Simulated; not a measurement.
# C2H5OSi radical: geometry optimisation

Aim: relax C2H5OSi radical at this level.

Computed with an electronic-structure code. Level: UKS BHLYP-D4/def2-SVP.

## Step 1: Where the work starts

SMILES `C=C[SiH2][O]`, 9 atoms, charge 0, spin multiplicity 2.

Atoms are counted from 1 here; the program's logs count them from 0.

Bond lengths: C1–C2 1.348 Å, C1–H5 1.105 Å, C1–H6 1.103 Å, C2–Si3 1.900 Å, C2–H7 1.105 Å, Si3–O4 1.662 Å, Si3–H8 1.508 Å, Si3–H9 1.507 Å. Angles: C2–C1–H5 121.5°, C2–C1–H6 122.3°, H5–C1–H6 116.1°, C1–C2–Si3 122.2°, C1–C2–H7 120.6°, Si3–C2–H7 117.1°, C2–Si3–O4 96.7°, C2–Si3–H8 109.8°, C2–Si3–H9 109.1°, O4–Si3–H8 114.1°, O4–Si3–H9 115.9°, H8–Si3–H9 110.3°.

As a file:

| atom | x (Å) | y (Å) | z (Å) |
| --- | --- | --- | --- |
| C1 | -0.04341 | 1.39705 | -0.62736 |
| C2 | 0.32230 | 0.09930 | -0.63921 |
| Si3 | -0.05357 | -1.07257 | 0.80852 |
| O4 | -1.38064 | -1.80400 | 0.12575 |
| H5 | 0.22517 | 2.08107 | -1.45314 |
| H6 | -0.60548 | 1.84360 | 0.21067 |
| H7 | 0.82677 | -0.33541 | -1.52046 |
| H8 | 1.11467 | -1.99981 | 1.03102 |
| H9 | -0.31731 | -0.25543 | 2.04720 |

## Step 2: Relaxation

Input file input.yaml:

```yaml
crystal:
  periodic: [false, false, false]
  atoms:
    - { symbol: C, position_ang: [-0.043406, 1.397045, -0.627357] }
    - { symbol: C, position_ang: [0.322299, 0.099299, -0.63921] }
    - { symbol: Si, position_ang: [-0.053566, -1.072567, 0.808518] }
    - { symbol: O, position_ang: [-1.380644, -1.803995, 0.125751] }
    - { symbol: H, position_ang: [0.225168, 2.08107, -1.45314] }
    - { symbol: H, position_ang: [-0.605483, 1.843601, 0.210672] }
    - { symbol: H, position_ang: [0.826773, -0.335408, -1.520463] }
    - { symbol: H, position_ang: [1.114671, -1.999814, 1.031024] }
    - { symbol: H, position_ang: [-0.317312, -0.255431, 2.047205] }
magnetization:
  spin_polarized: true
  initial_magnetization: 1
basis:
  gaussian: { orbitals: def2-SVP }
hamiltonian:
  xc: { name: BHLYP }
  dispersion: d4
output:
  forces: true
relax:
  f_tol: 0.003
  max_steps: 120
```

Run with:

```
> dft run input.yaml --threads 1 --pin off --max-ram 2560MiB --backend cpu --events-out ev --progress --plain --runs-dir out
```

The log of the run (excerpt; [...] marks lines left out):

```text
Warning: RAYON_NUM_THREADS=1 ignored (pool sized by the plan → 1); use --threads N
[...]
Functional definition: BHLYP
[...]
921 factors; integrals over basis functions are off by at most 2.9e-4 eV
[...]
mean field -12070.01176419 eV, -443.5647509862 hartree, gradient 1.3e-5 eV, S^2 0.757156; 2 other end points of the search recorded, 0 dependent functions left out
[...]
reference -12070.01192490 eV, -443.5647568922 hartree; 20, 19 occupied and 65, 66 virtual orbitals, 921 factors
relax step   1: F+E_penalty+E_count = -12070.20927649 eV  Δ(F+E_penalty+E_count) = +0.000e0 eV  max|allowed force component| = 8.671e-1 eV/Å  Δτ_max = 0.0000 Å  (89 SCF iters, accepted)
[...]
relax step   4: F+E_penalty+E_count = -12070.33514714 eV  Δ(F+E_penalty+E_count) = -2.029e-2 eV  max|allowed force component| = 3.515e-1 eV/Å  Δτ_max = 0.0787 Å  (115 SCF iters, accepted)
[...]
relax step   7: F+E_penalty+E_count = -12070.35511020 eV  Δ(F+E_penalty+E_count) = -8.208e-3 eV  max|allowed force component| = 2.551e-1 eV/Å  Δτ_max = 0.0322 Å  (112 SCF iters, accepted)
[...]
relax step  10: F+E_penalty+E_count = -12070.36138971 eV  Δ(F+E_penalty+E_count) = -1.270e-3 eV  max|allowed force component| = 1.076e-1 eV/Å  Δτ_max = 0.0257 Å  (109 SCF iters, accepted)
[...]
relax step  13: F+E_penalty+E_count = -12070.36217310 eV  Δ(F+E_penalty+E_count) = -1.531e-4 eV  max|allowed force component| = 1.241e-2 eV/Å  Δτ_max = 0.0062 Å  (102 SCF iters, accepted)
[...]
relax step  14: F+E_penalty+E_count = -12070.36219909 eV  Δ(F+E_penalty+E_count) = -2.599e-5 eV  max|allowed force component| = 1.932e-3 eV/Å  Δτ_max = 0.0041 Å  (61 SCF iters, accepted)
921 factors; integrals over basis functions are off by at most 4.7e-4 eV
[...]
mean field -12070.16829370 eV, -443.5705033396 hartree, gradient 3.8e-6 eV, S^2 0.754181; 3 other end points of the search recorded, 0 dependent functions left out
[...]
reference -12070.16844946 eV, -443.5705090638 hartree; 20, 19 occupied and 65, 66 virtual orbitals, 921 factors
Total energy: -12070.36235485 eV, -443.5776349555 hartree
Atom 0 at     0.059830     1.437247    -0.597141 Å, force     0.000407     0.000284    -0.000650 eV/Å
Atom 1 at     0.254966     0.124053    -0.684543 Å, force    -0.000987    -0.000305     0.000116 eV/Å
Atom 2 at    -0.100830    -1.026765     0.725092 Å, force    -0.000411    -0.001160    -0.000549 eV/Å
Atom 3 at    -1.218230    -2.210719     0.301692 Å, force     0.001932     0.001865     0.000396 eV/Å
Atom 4 at     0.274926     2.111883    -1.422549 Å, force     0.000146     0.000072     0.000406 eV/Å
Atom 5 at    -0.325441     1.901611     0.308328 Å, force     0.000021    -0.000062     0.000373 eV/Å
Atom 6 at     0.635029    -0.284420    -1.620401 Å, force    -0.000279    -0.000779     0.000456 eV/Å
Atom 7 at     1.064601    -1.870538     1.087481 Å, force    -0.000720     0.000698    -0.000104 eV/Å
Atom 8 at    -0.556351    -0.228552     1.885040 Å, force    -0.000110    -0.000613    -0.000444 eV/Å
Dipole moment:     0.244443     0.404317    -0.041450 e Å
```

Wall time 3 min (1 thread of Arm Neoverse V1, shared host); peak memory 0.23 GiB.

Energy and force along the way: (the energy doesn't fall at every step)

| step | energy from step 1 (eV) | largest force component (eV/Å) |
| --- | --- | --- |
| 1 | 0.0000 | 0.8671 |
| 2 | -0.0635 | 0.6400 |
| 3 | -0.1056 | 0.6063 |
| 4 | -0.1259 | 0.3515 |
| 5 | -0.1340 | 0.2210 |
| 6 | -0.1376 | 0.4657 |
| 7 | -0.1458 | 0.2551 |
| 8 | -0.1508 | 0.1035 |
| 9 | -0.1489 | 0.1146 |
| 10 | -0.1521 | 0.1076 |
| 11 | -0.1527 | 0.0327 |
| 12 | -0.1527 | 0.0409 |
| 13 | -0.1529 | 0.0124 |
| 14 | -0.1529 | 0.0019 |

Bond lengths before and after, largest changes first:

| bond | before (Å) | after (Å) | change (Å) |
| --- | --- | --- | --- |
| C2–Si3 | 1.900 | 1.854 | -0.046 |
| Si3–H9 | 1.507 | 1.480 | -0.027 |
| Si3–H8 | 1.508 | 1.484 | -0.024 |
| Si3–O4 | 1.662 | 1.682 | +0.020 |
| C1–H5 | 1.105 | 1.088 | -0.018 |
| C1–C2 | 1.348 | 1.330 | -0.018 |
| C1–H6 | 1.103 | 1.088 | -0.015 |
| C2–H7 | 1.105 | 1.090 | -0.015 |

## Step 3: Outcome

| quantity | value |
| --- | --- |
| energy gained | 0.1529 eV |
| root mean square move | 0.237 Å |
| dipole moment | 2.28 D |

Bond lengths: C1–C2 1.330 Å, C1–H5 1.088 Å, C1–H6 1.088 Å, C2–Si3 1.854 Å, C2–H7 1.090 Å, Si3–O4 1.682 Å, Si3–H8 1.484 Å, Si3–H9 1.480 Å. Angles: C2–C1–H5 122.2°, C2–C1–H6 121.9°, H5–C1–H6 115.9°, C1–C2–Si3 122.3°, C1–C2–H7 118.5°, Si3–C2–H7 119.2°, C2–Si3–O4 111.9°, C2–Si3–H8 112.8°, C2–Si3–H9 108.7°, O4–Si3–H8 100.5°, O4–Si3–H9 111.9°, H8–Si3–H9 110.9°. No frequencies were computed here.
